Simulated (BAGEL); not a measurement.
# C2H2BF (SMILES C#CBF): HF/6-311+G(d,p) (density fitting with qzvpp-jkfit)

Aim: the electronic atomisation energy of C2H2BF at HF/6-311+G** (density fitting with qzvpp-jkfit), from 5 runs. 

Program for the calculation: BAGEL 1.2.2.

21 further runs of the same task are left out: 21 set aside as unsound or not needed.

### Step 1. The molecule

C2H2BF: 6 atoms, total charge 0, spin state singlet. As SMILES, `C#CBF`. The coordinates come from a PBE0-D4/def2-TZVP relaxation.

Bond lengths: C1–C2 1.206 Å, C2–B3 1.520 Å, B3–F4 1.320 Å, C1–H5 1.066 Å, B3–H6 1.195 Å. Angles: C1–C2–B3 177.2°, C2–B3–F4 119.6°, C2–C1–H5 179.5°, C2–B3–H6 122.2°, F4–B3–H6 118.2°.

### Step 2. A single-point energy at HF/6-311+G(d,p) (density fitting with qzvpp-jkfit)

The input, input.json:

```json
{ "bagel": [

{
  "title": "molecule",
  "basis": "6-311+gss.json",
  "df_basis": "qzvpp-jkfit",
  "angstrom": "true",
  "geometry": [
    { "atom": "C", "xyz": [      -0.021100,       0.988400,      -1.258500 ] },
    { "atom": "C", "xyz": [       0.000900,       0.222400,      -0.327200 ] },
    { "atom": "B", "xyz": [       0.026000,      -0.684600,       0.891800 ] },
    { "atom": "F", "xyz": [       0.064900,      -1.994400,       0.729000 ] },
    { "atom": "H", "xyz": [      -0.040400,       1.658500,      -2.087600 ] },
    { "atom": "H", "xyz": [       0.011700,      -0.254300,       2.006400 ] }
  ]
},

{
  "title": "hf"
},

{
  "title": "print",
  "file": "orbitals.molden",
  "orbitals": "true"
}

]}
```

The basis set 6-311+G** is read from a file made from the Basis Set Exchange's data (not shown).

On the command line:

```bash
$ BAGEL_NUM_THREADS=1 BAGEL input.json > input.out
```

The program printed:

```text
* using 1 threads per process

  ===============================================================
  ===============================================================

  *** Geometry ***

  { "atom" : "C", "xyz" : [     -0.039873,      1.867805,     -2.378220 ] },
  { "atom" : "C", "xyz" : [      0.001701,      0.420275,     -0.618318 ] },
  { "atom" : "B", "xyz" : [      0.049133,     -1.293707,      1.685258 ] },
  { "atom" : "F", "xyz" : [      0.122643,     -3.768870,      1.377610 ] },
  { "atom" : "H", "xyz" : [     -0.076345,      3.134111,     -3.944992 ] },
  { "atom" : "H", "xyz" : [      0.022110,     -0.480557,      3.791546 ] },

  Number of auxiliary basis functions:      338

  Since a DF basis is specified, we compute 2- and 3-index integrals:
    o Being stored without compression. Storage requirement is 0.027 GB

  Number of basis functions:      100
  Number of electrons      :       28

    * METHOD: MOLECULE                             0.20

  *** RHF ***

  === Nuclear Repulsion ===
    82.5902523211

      * DIIS with orbital gradients will be used.

  === RHF iteration (6-311+gss.json) ===
      0       -200.81086840          0.02891573           0.05
      1       -200.99400785          0.01798153           0.05
      2       -201.07076758          0.00243873           0.05
[... 13 lines of this table left out ...]
     16       -201.07310962          0.00000001           0.04
    * SCF iteration converged.

    * Permanent dipole moment:
           (    0.020262,    -0.684609,     0.233656) a.u.

    * METHOD: HF                                   0.95

    * METHOD: PRINT                                0.02

  ===============================================================
```

Run time: 1.5 s. Hardware: 1 thread of Intel Xeon Platinum 8488C (Sapphire Rapids), shared host; peak memory 0.094 GiB.

### Step 3. The B atom at the same level

The input, input.json:

```json
{ "bagel": [

{
  "title": "molecule",
  "basis": "6-311+gss.json",
  "df_basis": "qzvpp-jkfit",
  "angstrom": "true",
  "geometry": [
    { "atom": "B", "xyz": [    0.000000,    0.000000,    0.000000 ] }
  ]
},
{
  "title": "uhf",
  "nopen": 1
},
{
  "title": "print",
  "file": "orbitals.molden",
  "orbitals": "true"
}

]}
```

The basis set 6-311+G** is read from a file made from the Basis Set Exchange's data (not shown).

On the command line:

```bash
$ BAGEL_NUM_THREADS=1 BAGEL input.json > input.out
```

The program printed:

```text
* using 1 threads per process

  ===============================================================
  ===============================================================

  *** Geometry ***

  { "atom" : "B", "xyz" : [      0.000000,      0.000000,      0.000000 ] },

  Number of auxiliary basis functions:       75

  Since a DF basis is specified, we compute 2- and 3-index integrals:
    o Being stored without compression. Storage requirement is 0.000 GB

  Number of basis functions:       22
  Number of electrons      :        5

    * METHOD: MOLECULE                             0.02

  *** Open-shell HF ***

  === Nuclear Repulsion ===
     0.0000000000

      * DIIS with orbital gradients will be used.

  === UHF iteration (6-311+gss.json) ===
      0        -24.48394916          0.01976667           0.00
      1        -24.51923606          0.00939370           0.00
      2        -24.52720514          0.00526986           0.00
      3        -24.53028283          0.00054025           0.00
      4        -24.53033946          0.00013813           0.00
      5        -24.53034835          0.00003148           0.00
      6        -24.53034918          0.00000686           0.00
      7        -24.53034925          0.00000155           0.00
      8        -24.53034926          0.00000023           0.00
      9        -24.53034926          0.00000001           0.00
     10        -24.53034926          0.00000000           0.00
    * SCF iteration converged.

    * S^2 (UHF) is 0.7570

    * Permanent dipole moment:
           (   -0.000000,     0.000000,    -0.000000) a.u.

    * METHOD: UHF                                  0.03

    * METHOD: PRINT                                0.00

  ===============================================================
```

Run time: 0.32 s. Hardware: 1 thread of Intel Xeon Platinum 8488C (Sapphire Rapids), shared host.

### Step 4. The C atom at the same level

The input, hf.json:

```json
{ "bagel": [

{
  "title": "molecule",
  "basis": "6-311+gss.json",
  "df_basis": "qzvpp-jkfit",
  "angstrom": true,
  "geometry": [
    { "atom": "C", "xyz": [       0.000000,       0.000000,       0.000000 ] }
  ]
},

{
  "title": "uhf",
  "nopen": 2
},

{
  "title": "print",
  "file": "orbitals.molden",
  "orbitals": true
}

]}
```

The basis set 6-311+G** is read from a file made from the Basis Set Exchange's data (not shown).

Run the same way, it converges to -37.68957 Eh (log not shown).

### Step 5. The F atom, same level

The input, input.json:

```json
{ "bagel" : [

{
  "title" : "molecule",
  "basis" : "6-311+gss.json",
  "df_basis" : "qzvpp-jkfit",
  "angstrom" : true,
  "geometry" : [
    { "atom" : "F", "xyz" : [       0.000000,       0.000000,       0.000000 ] }
  ]
},

{ "title" : "uhf", "nopen" : 1 },

{ "title" : "print", "file" : "orbitals.molden", "orbitals" : true }

]}
```

The basis set 6-311+G** is read from a file made from the Basis Set Exchange's data (not shown).

Run the same way, it converges to -99.39989 Eh (log not shown).

### Step 6. The H atom at the same level

The input, job.json:

```json
{ "bagel": [

{
  "title": "molecule",
  "basis": "6-311+gss.json",
  "df_basis": "qzvpp-jkfit",
  "angstrom": true,
  "geometry": [
    { "atom": "H", "xyz": [       0.000000,       0.000000,       0.000000 ] }
  ]
},

{ "title": "uhf", "nopen": 1 },

{ "title": "print", "file": "orbitals.molden", "orbitals": true }

]}
```

The basis set 6-311+G** is read from a file made from the Basis Set Exchange's data (not shown).

On the command line:

```bash
$ BAGEL_NUM_THREADS=1 BAGEL job.json > job.out
```

The program printed:

```text
* using 1 threads per process

  ===============================================================
  ===============================================================

  *** Geometry ***

  { "atom" : "H", "xyz" : [      0.000000,      0.000000,      0.000000 ] },

  Number of auxiliary basis functions:       18

  Since a DF basis is specified, we compute 2- and 3-index integrals:
    o Being stored without compression. Storage requirement is 0.000 GB

  Number of basis functions:        6
  Number of electrons      :        1

    * METHOD: MOLECULE                             0.02

  *** Open-shell HF ***

  === Nuclear Repulsion ===
     0.0000000000

      * DIIS with orbital gradients will be used.

  === UHF iteration (6-311+gss.json) ===
      0         -0.48635693          0.04520425           0.00
      1         -0.49778162          0.01789122           0.00
      2         -0.49950453          0.00703257           0.00
      3         -0.49980979          0.00004307           0.00
      4         -0.49980981          0.00001287           0.00
      5         -0.49980982          0.00000000           0.00
    * SCF iteration converged.

    * S^2 (UHF) is 0.7500

    * Permanent dipole moment:
           (    0.000000,     0.000000,     0.000000) a.u.

    * METHOD: UHF                                  0.02

    * METHOD: PRINT                                0.00

  ===============================================================
```

It took 0.3 s on 1 thread of Intel Xeon Platinum 8488C (Sapphire Rapids), shared host.

### Step 7. Outcome

Level: HF/6-311+G** (density fitting with qzvpp-jkfit).

| quantity | value |
| --- | --- |
| molecule: total energy | -201.07311 Eh |
| molecule: dipole moment | 1.84 D |
| molecule: HOMO energy | -11.42 eV |
| molecule: LUMO energy | 1.31 eV |
| molecule: HOMO–LUMO gap | 12.73 eV |
| B atom: total energy | -24.53035 Eh |
| B atom: dipole moment | 0.00 D |
| B atom: ⟨S²⟩ | 0.757 |
| C atom: total energy | -37.68957 Eh |
| C atom: dipole moment | 0.00 D |
| C atom: ⟨S²⟩ | 2.008 |
| F atom: total energy | -99.39989 Eh |
| F atom: dipole moment | 0.00 D |
| F atom: ⟨S²⟩ | 0.753 |
| H atom: total energy | -0.49981 Eh |
| H atom: dipole moment | 0.00 D |
| H atom: ⟨S²⟩ | 0.750 |
| electronic atomisation energy | 20.792 eV |

**Reading.** Taking the molecule apart into free atoms costs 20.79 eV (479 kcal/mol), before zero-point energy and without spin-orbit coupling. Hartree–Fock lacks the correlation of the bonding pairs, which as a rule makes this value much too low; in minimal bases other errors can mask that.
